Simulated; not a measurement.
**Mo3W: a trial structure relaxed**

Aim: relax a trial structure of Mo3W and see where it ends.

Method: DFT PBE, scalar-relativistic, plane waves, PAW.

## 1. Starting point

It takes space group P4/mmm (No. 123, tetragonal). Conventional cell: a = 4.654 Å, b = 4.654 Å, c = 3.291 Å, α = 90.00°, β = 90.00°, γ = 90.00°. Mo (site symmetry mmm) has 4 Mo at 2.85 Å and 4 W at 2.85 Å as nearest neighbours. Mo (site symmetry 4/mmm) is surrounded by 8 Mo at 2.85 Å. W (site symmetry 4/mmm) has 8 Mo at 2.85 Å as nearest neighbours.

As a file:

```
CELL_PARAMETERS angstrom
4.65442 0.00000 0.00000
0.00000 4.65442 0.00000
0.00000 0.00000 3.29117
ATOMIC_POSITIONS crystal
Mo 0.00000 0.50000 0.50000
Mo 0.50000 0.00000 0.50000
Mo 0.50000 0.50000 0.00000
W 0.00000 0.00000 0.00000
```

The start is an ordering of an alloy on its end members' structure types: elements ordered on the sites of the Zr type, Mo/W on Zr (P4/mmm, No. 123).

## 2. The guess as it stands, on a coarse mesh

input.yaml

```yaml
crystal:
  lattice:
    - [4.65442096, 0.0, 0.0]
    - [0.0, 4.65442096, 0.0]
    - [0.0, 0.0, 3.29117262]
  atoms:
    - { symbol: Mo, position: [0.0, 0.5, 0.5] }
    - { symbol: Mo, position: [0.5, 0.0, 0.5] }
    - { symbol: Mo, position: [0.5, 0.5, 0.0] }
    - { symbol: W, position: [0.0, 0.0, 0.0] }
basis:
  ecutwfc: 420
kpoints:
  mp_grid: { grid: [4, 4, 6] }
hamiltonian:
  xc: pbe
scf:
  occupations: { method: gaussian, width: 0.1 }
  lower_state_search: "off"
output:
  forces: true
  stress: true
  eigenvalues: true
```

Run with:

```bash
$ dft run input.yaml --threads 1 --pin off --max-ram 2560MiB --backend cpu --events-out ev --progress --plain --runs-dir out
```

Log (excerpt; [...] marks lines left out):

```text
[...]
SCF converged after 6 iterations
Free energy (F): -25252.253774 eV
[...]
E sigma→0 (E₀):  -25252.244415 eV
Entropy (-TS):   -0.018720 eV (-4.680 meV/atom)
Fermi energy:    18.534116 eV
[...]
--- Forces (eV/Å), atoms counted from 1 ---
  atom   1  Mo     0.00000000     0.00000000     0.00000000
  atom   2  Mo    -0.00000000     0.00000000     0.00000000
  atom   3  Mo     0.00000000     0.00000000     0.00000000
  atom   4  W     -0.00000000     0.00000000     0.00000000
[...]
--- Stress (GPa, compression-positive) ---
      -24.402249       0.000000       0.000000
        0.000000     -24.402249       0.000000
        0.000000       0.000000     -23.846045
  P = ⅓ Tr σ = -24.2168 GPa (-242.168 kbar)
--- Band table (eV; the first three rows and the last of 24) ---
[...]
```

Wall time 1.4 s (1 thread of Intel Xeon 6975P-C (Granite Rapids), shared host); peak memory 0.38 GiB.

Read-out: pressure -24.2 GPa, largest force 0.00 eV/Å, gap on this mesh none (metal). A guess like this is first relaxed loosely on the coarse mesh.

## 3. A loose first relaxation

Edit input.yaml of step 2 so:

```diff
@@ -23 +23,6 @@
   eigenvalues: true
+relax:
+  adjacent_minimum: "off"
+  f_tol: 0.04
+  max_steps: 70
+  cell: { stress_tol: 0.4 }
```

Run with:

```bash
$ dft run input.yaml --threads 1 --pin off --max-ram 2560MiB --backend cpu --events-out ev --progress --plain --runs-dir out
```

Log:

```text
Warning: RAYON_NUM_THREADS=1 ignored (pool sized by the plan → 1); use --threads N
Engine: dft, x86_64-unknown-linux-gnu
Pseudopotentials: kind: paw
Pseudopotential: Mo, paw, valence charge 14, recommended cutoff 420 eV (normal), Mo.paw
Pseudopotential: W, paw, valence charge 14, recommended cutoff 420 eV (normal), W.paw
Functional definition: PBE
  parameter kappa = 0.804
  parameter beta = 0.06672455060314922
  exchange = pbe_x(kappa = kappa, mu = beta*pi^2/3)
  correlation = pbe_c(beta = beta)
Crystal: 4 atoms, lattice volume = 71.299 Å³
Basis set: ecut = 420 eV, 1419 PW (Γ), exchange–correlation on 64×64×48 points (8 copies of the dense FFT grid, shifted against one another)
Bands: 34, of which v1, the nominal top of the filled ones, is band 28 counted from 1 (27 counted from 0)
Symmetry: 16 space group operations
Space group: P4/mmm (ITA 123), of the structure as read, at distance tolerance 4.1e-5 Å
k-points: 24 of 96
Non-local potential: Mo, projectors of the file, l = 0: 3, l = 1: 2, l = 2: 2, l = 3: 1
Non-local potential: W, projectors of the file, l = 0: 3, l = 1: 2, l = 2: 2, l = 3: 1
PAW form: soft (Blöchl's): semilocal exchange-correlation on the pseudo side does not see the compensation charge
PAW one-centre angular grid: Mo, 590 points (default); XC on 64 Gauss nodes
PAW one-centre angular grid: W, 590 points (default); XC on 64 Gauss nodes
Initial density: superposition of atomic densities (neutral atoms: chi_scale 0, normalization atom), corrected by the library's trained network
Initial wavefunctions: pseudopotential atomic-orbital guess
Functional: x = pbe(κ = 0.804, μ = 0.2195149727645171), c = pbe(β = 0.06672455060314922)
SCF iter   1: F=—  HF=-25252.257148 eV  |F-HF|=—  |Δ(HF+E_count)|=         —  Δρ=4.80e-3  dr2=3.76e-2  ethr=1.77e-3  ⟨swp⟩=4.5  Hψ=3170  notcnv=0
preconditioner: auto → Kerker (q_TF=auto, 2.621 Å⁻¹)  [metal: Δε(μ)=0.053 eV  Ē_g=3.922 eV  σ=0.100 eV  W_gap=0.28  n_scr=18 (ndim 8)  ℏωp=21.5 eV  f_vac=0.000  D(μ)=3.56/eV (n_scr^D=30)]
SCF iter   2: F=—  HF=-25252.254540 eV  |F-HF|=—  |Δ(HF+E_count)|=   2.61e-3  Δρ=2.27e-3  dr2=7.54e-3  ethr=6.71e-5  ⟨swp⟩=1.0  Hψ=1009  notcnv=0
SCF iter   3: F=—  HF=-25252.253755 eV  |F-HF|=—  |Δ(HF+E_count)|=   7.85e-4  Δρ=3.82e-4  dr2=9.22e-5  ethr=1.35e-5  ⟨swp⟩=2.0  Hψ=966  notcnv=0
SCF iter   4: F=—  HF=-25252.253774 eV  |F-HF|=—  |Δ(HF+E_count)|=   1.95e-5  Δρ=5.66e-5  dr2=2.61e-6  ethr=1.65e-7  ⟨swp⟩=2.0  Hψ=1047  notcnv=0
iter 5 did not close the SCF: its close was put off for the readings that it lacked (scf_convergence_deferred on its scf_iter line)
SCF iter   5: F=-25252.253774 eV  HF=-25252.253774 eV  |F-HF|=3.90e-8  |Δ(HF+E_count)|=   8.25e-8  Δρ=1.15e-5  dr2=8.74e-8  ethr=4.65e-9  ⟨swp⟩=2.0  Hψ=1026  notcnv=0
SCF iter   6: F=-25252.253774 eV  HF=-25252.253774 eV  |F-HF|=2.41e-9  |Δ(HF+E_count)|=   1.51e-8  Δρ=2.67e-6  dr2=5.42e-9  ethr=1.56e-10  ⟨swp⟩=4.7  Hψ=3006  notcnv=0
SCF 1 converged in 6 iterations: F = -25252.253774 eV  dr2 = 5.42e-9
relax step   1: F+E_penalty+E_count = -25252.25377437 eV  Δ(F+E_penalty+E_count) = +0.000e0 eV  max|allowed force component| = 6.035e-29 eV/Å  Δτ_max = 0.0000 Å  P = -24.217 GPa  Ω = 71.299 Å³  (6 SCF iters, dr2 threshold 1.00e-7 eV, accepted)
Crystal: 4 atoms, lattice volume = 61.446 Å³
Basis set: ecut = 420 eV, 1195 PW (Γ), exchange–correlation on 64×64×48 points (8 copies of the dense FFT grid, shifted against one another)
Initial density: handed on by an earlier stage of this run
Initial wavefunctions: those handed on with the density
iter 1 solved again at ethr=2.29e-4 eV; its pass at ethr=3.10e-3 eV (dr2=1.28e-1 eV) is discarded
SCF iter   1: F=—  HF=-25252.842001 eV  |F-HF|=—  |Δ(HF+E_count)|=         —  Δρ=1.13e-2  dr2=1.28e-1  ethr=2.29e-4  ⟨swp⟩=1.0  Hψ=4574  notcnv=0
preconditioner: auto → Kerker (q_TF=auto, 2.686 Å⁻¹)  [metal: Δε(μ)=0.029 eV  Ē_g=4.639 eV  σ=0.100 eV  W_gap=0.16  n_scr=18 (ndim 8)  ℏωp=23.2 eV  f_vac=0.000  D(μ)=3.73/eV (n_scr^D=38)]
SCF iter   2: F=—  HF=-25252.835029 eV  |F-HF|=—  |Δ(HF+E_count)|=   6.97e-3  Δρ=6.10e-3  dr2=3.03e-2  ethr=2.29e-4  ⟨swp⟩=1.3  Hψ=826  notcnv=0
SCF iter   3: F=—  HF=-25252.833815 eV  |F-HF|=—  |Δ(HF+E_count)|=   1.21e-3  Δρ=9.32e-4  dr2=4.02e-4  ethr=5.41e-5  ⟨swp⟩=2.0  Hψ=973  notcnv=0
SCF iter   4: F=—  HF=-25252.833815 eV  |F-HF|=—  |Δ(HF+E_count)|=   2.46e-7  Δρ=1.14e-4  dr2=4.28e-6  ethr=7.17e-7  ⟨swp⟩=2.2  Hψ=1133  notcnv=0
SCF iter   5: F=—  HF=-25252.833809 eV  |F-HF|=—  |Δ(HF+E_count)|=   6.62e-6  Δρ=1.22e-5  dr2=6.85e-8  ethr=7.65e-9  ⟨swp⟩=2.8  Hψ=1469  notcnv=0
SCF iter   6: F=-25252.833809 eV  HF=-25252.833809 eV  |F-HF|=2.18e-9  |Δ(HF+E_count)|=   6.40e-9  Δρ=3.15e-6  dr2=5.75e-9  ethr=1.22e-10  ⟨swp⟩=2.4  Hψ=2858  notcnv=0
SCF 2 converged in 6 iterations: F = -25252.833809 eV  dr2 = 5.75e-9
relax step   2: F+E_penalty+E_count = -25252.83380856 eV  Δ(F+E_penalty+E_count) = -5.800e-1 eV  max|allowed force component| = 1.751e-28 eV/Å  Δτ_max = 0.0000 Å  P = +10.138 GPa  Ω = 61.446 Å³  energy of the carried Pulay correction = +2.775e-3 eV  (6 SCF iters, dr2 threshold 4.00e-7 eV, accepted)
Crystal: 4 atoms, lattice volume = 64.055 Å³
Basis set: ecut = 420 eV, 1243 PW (Γ), exchange–correlation on 64×64×48 points (8 copies of the dense FFT grid, shifted against one another)
iter 1 solved again at ethr=2.27e-5 eV; its pass at ethr=3.10e-3 eV (dr2=1.27e-2 eV) is discarded
SCF iter   1: F=—  HF=-25252.896963 eV  |F-HF|=—  |Δ(HF+E_count)|=         —  Δρ=3.45e-3  dr2=1.26e-2  ethr=2.27e-5  ⟨swp⟩=1.0  Hψ=3805  notcnv=0
preconditioner: auto → Kerker (q_TF=auto, 2.668 Å⁻¹)  [metal: Δε(μ)=0.073 eV  Ē_g=4.417 eV  σ=0.100 eV  W_gap=0.37  n_scr=18 (ndim 8)  ℏωp=22.7 eV  f_vac=0.000  D(μ)=4.05/eV (n_scr^D=38)]
SCF iter   2: F=—  HF=-25252.896340 eV  |F-HF|=—  |Δ(HF+E_count)|=   6.23e-4  Δρ=1.84e-3  dr2=2.99e-3  ethr=2.25e-5  ⟨swp⟩=1.3  Hψ=828  notcnv=0
SCF iter   3: F=—  HF=-25252.896260 eV  |F-HF|=—  |Δ(HF+E_count)|=   8.01e-5  Δρ=2.82e-4  dr2=2.79e-5  ethr=5.33e-6  ⟨swp⟩=2.0  Hψ=1009  notcnv=0
SCF iter   4: F=—  HF=-25252.896260 eV  |F-HF|=—  |Δ(HF+E_count)|=   3.20e-7  Δρ=3.90e-5  dr2=6.98e-7  ethr=4.98e-8  ⟨swp⟩=2.9  Hψ=1557  notcnv=0
iter 5 did not close the SCF: its close was put off for the readings that it lacked (scf_convergence_deferred on its scf_iter line)
SCF iter   5: F=-25252.896260 eV  HF=-25252.896260 eV  |F-HF|=3.46e-8  |Δ(HF+E_count)|=   9.08e-8  Δρ=8.44e-6  dr2=4.77e-8  ethr=1.25e-9  ⟨swp⟩=2.0  Hψ=1352  notcnv=0
SCF iter   6: F=-25252.896260 eV  HF=-25252.896260 eV  |F-HF|=1.01e-9  |Δ(HF+E_count)|=   6.94e-9  Δρ=2.03e-6  dr2=2.33e-9  ethr=8.52e-11  ⟨swp⟩=1.9  Hψ=2421  notcnv=0
SCF 3 converged in 6 iterations: F = -25252.896260 eV  dr2 = 2.33e-9
relax step   3: F+E_penalty+E_count = -25252.89625967 eV  Δ(F+E_penalty+E_count) = -6.245e-2 eV  max|allowed force component| = 6.469e-29 eV/Å  Δτ_max = 0.0000 Å  P = -1.896 GPa  Ω = 64.055 Å³  energy of the carried Pulay correction = +2.001e-3 eV  (6 SCF iters, dr2 threshold 4.00e-7 eV, accepted)
Crystal: 4 atoms, lattice volume = 63.722 Å³
iter 1 solved again at ethr=4.82e-7 eV; its pass at ethr=3.10e-3 eV (dr2=2.70e-4 eV) is discarded
SCF iter   1: F=—  HF=-25252.899287 eV  |F-HF|=—  |Δ(HF+E_count)|=         —  Δρ=6.16e-4  dr2=2.12e-4  ethr=4.82e-7  ⟨swp⟩=3.0  Hψ=4160  notcnv=0
preconditioner: auto → Kerker (q_TF=auto, 2.670 Å⁻¹)  [metal: Δε(μ)=0.097 eV  Ē_g=4.446 eV  σ=0.100 eV  W_gap=0.43  n_scr=18 (ndim 8)  ℏωp=22.8 eV  f_vac=0.000  D(μ)=3.95/eV (n_scr^D=38)]
SCF iter   2: F=—  HF=-25252.899276 eV  |F-HF|=—  |Δ(HF+E_count)|=   1.17e-5  Δρ=3.44e-4  dr2=5.36e-5  ethr=3.79e-7  ⟨swp⟩=1.2  Hψ=821  notcnv=0
SCF iter   3: F=—  HF=-25252.899276 eV  |F-HF|=—  |Δ(HF+E_count)|=   2.87e-8  Δρ=4.88e-5  dr2=9.30e-7  ethr=9.57e-8  ⟨swp⟩=1.9  Hψ=911  notcnv=0
iter 4 did not close the SCF: its close was put off for the readings that it lacked (scf_convergence_deferred on its scf_iter line)
SCF iter   4: F=-25252.899276 eV  HF=-25252.899276 eV  |F-HF|=2.12e-9  |Δ(HF+E_count)|=   4.33e-8  Δρ=6.84e-6  dr2=1.60e-8  ethr=1.66e-9  ⟨swp⟩=2.3  Hψ=1192  notcnv=0
iter 5 did not close the SCF: its close was put off for the readings that it lacked (scf_convergence_deferred on its scf_iter line)
SCF iter   5: F=-25252.899276 eV  HF=-25252.899276 eV  |F-HF|=2.80e-10  |Δ(HF+E_count)|=  3.86e-10  Δρ=1.15e-6  dr2=7.22e-10  ethr=2.85e-11  ⟨swp⟩=2.5  Hψ=1161  notcnv=0
SCF iter   6: F=-25252.899276 eV  HF=-25252.899276 eV  |F-HF|=1.46e-11  |Δ(HF+E_count)|=  8.73e-11  Δρ=2.25e-7  dr2=3.63e-11  ethr=1.29e-12  ⟨swp⟩=1.0  Hψ=1933  notcnv=0
SCF 4 converged in 6 iterations: F = -25252.899276 eV  dr2 = 3.63e-11
relax step   4: F+E_penalty+E_count = -25252.89927561 eV  Δ(F+E_penalty+E_count) = -3.016e-3 eV  max|allowed force component| = 1.775e-29 eV/Å  Δτ_max = 0.0000 Å  P = -0.503 GPa  Ω = 63.722 Å³  energy of the carried Pulay correction = +2.098e-3 eV  (6 SCF iters, dr2 threshold 4.00e-7 eV, accepted)
Crystal: 4 atoms, lattice volume = 63.607 Å³
iter 1 solved again at ethr=5.28e-8 eV; its pass at ethr=3.10e-3 eV (dr2=2.96e-5 eV) is discarded
SCF iter   1: F=—  HF=-25252.899529 eV  |F-HF|=—  |Δ(HF+E_count)|=         —  Δρ=1.60e-4  dr2=2.55e-5  ethr=5.28e-8  ⟨swp⟩=3.0  Hψ=3982  notcnv=0
preconditioner: auto → Kerker (q_TF=auto, 2.671 Å⁻¹)  [metal: Δε(μ)=0.096 eV  Ē_g=4.455 eV  σ=0.100 eV  W_gap=0.43  n_scr=18 (ndim 8)  ℏωp=22.8 eV  f_vac=0.000  D(μ)=3.95/eV (n_scr^D=38)]
SCF iter   2: F=—  HF=-25252.899523 eV  |F-HF|=—  |Δ(HF+E_count)|=   5.32e-6  Δρ=8.68e-5  dr2=5.89e-6  ethr=4.55e-8  ⟨swp⟩=1.2  Hψ=822  notcnv=0
iter 3 did not close the SCF: its close was put off for the readings that it lacked (scf_convergence_deferred on its scf_iter line)
SCF iter   3: F=-25252.899523 eV  HF=-25252.899523 eV  |F-HF|=3.60e-8  |Δ(HF+E_count)|=   1.94e-7  Δρ=1.31e-5  dr2=9.76e-8  ethr=1.05e-8  ⟨swp⟩=2.0  Hψ=944  notcnv=0
iter 4 did not close the SCF: its close was put off for the readings that it lacked (scf_convergence_deferred on its scf_iter line)
SCF iter   4: F=-25252.899523 eV  HF=-25252.899523 eV  |F-HF|=2.73e-10  |Δ(HF+E_count)|=   1.48e-9  Δρ=1.98e-6  dr2=1.53e-9  ethr=1.74e-10  ⟨swp⟩=2.1  Hψ=1046  notcnv=0
iter 5 did not close the SCF: its close was put off for the readings that it lacked (scf_convergence_deferred on its scf_iter line)
SCF iter   5: F=-25252.899523 eV  HF=-25252.899523 eV  |F-HF|=2.91e-11  |Δ(HF+E_count)|=  2.91e-11  Δρ=3.41e-7  dr2=6.08e-11  ethr=2.73e-12  ⟨swp⟩=2.1  Hψ=1140  notcnv=0
SCF iter   6: F=-25252.899523 eV  HF=-25252.899523 eV  |F-HF|=3.64e-12  |Δ(HF+E_count)|=  3.64e-12  Δρ=7.82e-8  dr2=4.67e-12  ethr=1.00e-12  ⟨swp⟩=1.0  Hψ=1728  notcnv=0
SCF 5 converged in 6 iterations: F = -25252.899523 eV  dr2 = 4.67e-12
relax step   5: F+E_penalty+E_count = -25252.89952326 eV  Δ(F+E_penalty+E_count) = -2.476e-4 eV  max|allowed force component| = 3.510e-29 eV/Å  Δτ_max = 0.0000 Å  P = -0.013 GPa  Ω = 63.607 Å³  energy of the carried Pulay correction = +2.132e-3 eV  (6 SCF iters, dr2 threshold 4.00e-7 eV, accepted)
Basis set: ecut = 420 eV, 1243 PW (Γ), exchange–correlation on 60×60×48 points (8 copies of the dense FFT grid, shifted against one another)
Initial wavefunctions: pseudopotential atomic-orbital guess (no wavefunctions were taken with the density)
iter 1 solved again at ethr=1.00e-8 eV; its pass at ethr=3.10e-3 eV (dr2=5.62e-6 eV) is discarded
SCF iter   1: F=—  HF=-25252.897157 eV  |F-HF|=—  |Δ(HF+E_count)|=         —  Δρ=2.67e-4  dr2=6.21e-6  ethr=1.00e-8  ⟨swp⟩=3.5  Hψ=5645  notcnv=0
preconditioner: auto → Kerker (q_TF=auto, 2.671 Å⁻¹)  [metal: Δε(μ)=0.095 eV  Ē_g=4.455 eV  σ=0.100 eV  W_gap=0.43  n_scr=18 (ndim 8)  ℏωp=22.8 eV  f_vac=0.000  D(μ)=3.95/eV (n_scr^D=38)]
SCF iter   2: F=—  HF=-25252.897252 eV  |F-HF|=—  |Δ(HF+E_count)|=   9.50e-5  Δρ=1.42e-4  dr2=1.69e-6  ethr=1.00e-8  ⟨swp⟩=1.0  Hψ=816  notcnv=0
SCF iter   3: F=—  HF=-25252.897252 eV  |F-HF|=—  |Δ(HF+E_count)|=   8.93e-8  Δρ=5.86e-6  dr2=5.76e-9  ethr=3.02e-9  ⟨swp⟩=2.5  Hψ=1436  notcnv=0
iter 4 did not close the SCF: its close was put off for the readings that it lacked (scf_convergence_deferred on its scf_iter line)
SCF iter   4: F=-25252.897252 eV  HF=-25252.897252 eV  |F-HF|=1.09e-11  |Δ(HF+E_count)|=   4.09e-9  Δρ=1.34e-6  dr2=5.26e-10  ethr=1.03e-11  ⟨swp⟩=1.5  Hψ=868  notcnv=0
iter 5 did not close the SCF: its close was put off for the readings that it lacked (scf_convergence_deferred on its scf_iter line)
SCF iter   5: F=-25252.897252 eV  HF=-25252.897252 eV  |F-HF|=0.00e0  |Δ(HF+E_count)|=  2.91e-11  Δρ=1.32e-7  dr2=8.09e-12  ethr=1.00e-12  ⟨swp⟩=2.0  Hψ=1287  notcnv=0
SCF iter   6: F=-25252.897252 eV  HF=-25252.897252 eV  |F-HF|=3.64e-12  |Δ(HF+E_count)|=    0.00e0  Δρ=2.10e-8  dr2=9.81e-14  ethr=1.00e-12  ⟨swp⟩=1.2  Hψ=1733  notcnv=0
SCF 6 converged in 6 iterations: F = -25252.897252 eV  dr2 = 9.81e-14
relax step   6: F+E_penalty+E_count = -25252.89725214 eV  Δ(F+E_penalty+E_count) = +2.271e-3 eV  max|allowed force component| = 1.183e-29 eV/Å  Δτ_max = 0.0000 Å  P = -0.008 GPa  Ω = 63.607 Å³  stress off target by 1.80e-2 GPa  SCF on the basis re-selected at this cell (its energy is not comparable with the rows above)  (6 SCF iters)
basis re-selected at this cell: Δ(F+E_penalty+E_count) = +2.271e-3 eV, ΔP = +0.005 GPa vs the last step (what re-selecting the basis moved, of the pressure what is left beyond the Pulay correction that the steps carried, after the strain that the cell walked since its last selection, with what the two solves' SCF thresholds leave and, on support functions, any second-order correction that the steps lacked; it is no measure of the basis error at this ecutwfc). The dense FFT grid was sized anew with the basis: this SCF ran on 30×30×24 points, the steps before it on 32×32×24, so part of this shift can come from that change (see relax.cell in the input reference). This SCF's stress stands 1.80e-2 GPa from its target on what of the cell is left free (relax.cell.stress_tol is 4.00e-1 GPa) and its largest allowed force component is 1.18e-29 eV/Å (relax.f_tol is 4.00e-2 eV/Å): within both
SCF converged after 6 iterations
Free energy (F): -25252.897252 eV
Harris-Foulkes:  -25252.897252 eV  (|F-HF|=3.64e-12)
Internal energy: -25252.877507 eV  (E = F + TS)
E sigma→0 (E₀):  -25252.887380 eV
Entropy (-TS):   -0.019745 eV (-4.936 meV/atom)
Fermi energy:    21.221294 eV
--- Per-component energies (eV) ---
  E_band       = -264.456476
  E_kinetic    = 1770.436279
  E_local      = -2987.711386  (includes V_loc(G=0)·N_el)
  E_nonlocal   = 427.617653
  E_hartree    = 1003.303273
  E_xc         = -817.105043
  E_vxc        = -925.431892  (∫ρ·V_xc dr)
  E_paw        = -18165.710466  (= ΣΔE_a)
  E_vpaw       = -555.973740  (= ΣTr[D̂ρ^β])
  E_aug_tail   = 0.000064  (compensation charges beyond the density's cutoff)
  E_ewald      = -6483.707881
  E_smearing   = -0.019745  (= −TS)
  E_closure    = -0.000000  (closes the sum)
  Σ components = -25252.897252   (vs F -25252.897252, Δ=0.00e0)
--- Forces (eV/Å), atoms counted from 1 ---
  atom   1  Mo     0.00000000    -0.00000000     0.00000000
  atom   2  Mo     0.00000000     0.00000000     0.00000000
  atom   3  Mo     0.00000000     0.00000000     0.00000000
  atom   4  W      0.00000000     0.00000000     0.00000000
  max |Σ_I F_I| component: 2.21e-29 eV/Å
--- Stress (GPa, compression-positive) ---
       -0.017960       0.000000       0.000000
        0.000000      -0.017960       0.000000
        0.000000       0.000000       0.012030
  P = ⅓ Tr σ = -0.0080 GPa (-0.080 kbar)
--- Band table (eV; the first three rows and the last of 24) ---
  k-point 0: bands = ["-52.9147", "-40.0876", "-39.8456", "-39.7745", "-17.2576", "-17.2576", "-17.0920", "-14.5867", "-14.5867", "-14.2103", "-13.8517", "-13.8517", "-13.8234", "-13.5551", "-13.4569", "-13.4569", "13.2467", "15.5870", "15.7237", "15.7710", "15.8107", "17.7403", "17.7403", "19.8188", "19.8188", "19.8570", "22.5003", "22.5003", "22.7556", "22.8100", "22.9115", "23.1722", "23.4358", "23.9048"]
  k-point 1: bands = ["-52.9124", "-40.0648", "-39.8408", "-39.7892", "-17.2332", "-17.2332", "-17.1394", "-14.5151", "-14.5151", "-14.2332", "-13.8858", "-13.8736", "-13.8736", "-13.6672", "-13.5291", "-13.5291", "13.8598", "16.0489", "16.1538", "16.2850", "16.3779", "17.7314", "17.7314", "19.7950", "19.7950", "20.1288", "21.3227", "21.3227", "22.0682", "22.9610", "23.0575", "23.4380", "23.4655", "23.8483"]
  k-point 2: bands = ["-52.9080", "-40.0076", "-39.8314", "-39.8302", "-17.2329", "-17.1833", "-17.1833", "-14.3203", "-14.3203", "-14.2474", "-14.0089", "-13.9277", "-13.9277", "-13.9188", "-13.7157", "-13.7157", "15.4210", "17.0016", "17.1735", "17.6069", "17.6957", "17.8803", "17.8803", "19.6563", "19.6563", "19.9442", "19.9442", "20.3433", "20.9154", "21.9111", "21.9111", "23.3234", "23.4163", "23.5256"]
  k-point 23: bands = ["-52.9057", "-39.9621", "-39.8464", "-39.8464", "-17.3869", "-17.2190", "-17.2190", "-14.7761", "-14.4657", "-14.4657", "-13.9464", "-13.8224", "-13.8195", "-13.5761", "-13.5761", "-13.4557", "15.2733", "15.8106", "15.8106", "15.8249", "17.7569", "17.7836", "17.7836", "17.8070", "22.2845", "22.4763", "22.4763", "22.6702", "22.6705", "22.8613", "22.8613", "22.9645", "23.4153", "23.4153"]
--- Relaxed structure (5 steps of the walk, 5 accepted, 1 SCFs on fresh bases) ---
  F+E_penalty+E_count = -25252.89725214 eV   max|allowed force component| = 1.183e-29 eV/Å   (the final SCF, on the basis selected at the relaxed cell)
  cell:  # Å, volume = 63.6067 Å³
    - [4.47557250670806, 1.3511145443766146e-35, 0.0]
    - [1.3511145443766146e-35, 4.47557250670806, 0.0]
    - [0.0, 0.0, 3.175452063700651]
  atoms:
    - { symbol: Mo, position: [1.0021357380753195e-35, 0.5, 0.5] }
    - { symbol: Mo, position: [0.5, -1.2930783717100895e-36, 0.5] }
    - { symbol: Mo, position: [0.5, 0.5, 0.0] }
    - { symbol: W, position: [-1.0667896566608238e-35, 1.608611746708759e-86, 0.0] }
```

Run time: 10 s. Hardware: 1 thread of Intel Xeon 6975P-C (Granite Rapids), shared host; peak memory 0.4 GiB.

The steps of the relaxation:

```csv
step,energy from step 1 (eV/cell),largest force component (eV/Å),pressure (GPa),volume (Å³)
1,0.0000,0.0000,-24.22,71.30
2,-0.5800,0.0000,10.14,61.45
3,-0.6425,0.0000,-1.90,64.06
4,-0.6455,0.0000,-0.50,63.72
5,-0.6457,0.0000,-0.01,63.61
6,-0.6435,0.0000,-0.01,63.61
```

Step 1 is the start. Step 6 repeats the geometry before it on a plane-wave basis chosen anew for that cell, so its energy need not be comparable with the rows above.

|  | before | after | change |
| --- | --- | --- | --- |
| a (Å) | 4.654 | 4.476 | -3.8 % |
| b (Å) | 4.654 | 4.476 | -3.8 % |
| c (Å) | 3.291 | 3.175 | -3.5 % |
| volume (Å³/atom) | 17.82 | 15.90 | -10.8 % |
| shortest distance (Å) | 2.850 | 2.744 | -3.7 % |
| space group (0.01 Å) | P4/mmm | P4/mmm | same |

The run keeps the 16 symmetry operations of the start, so it could not have lowered the symmetry.

(Part 1 of 2 ends here.)
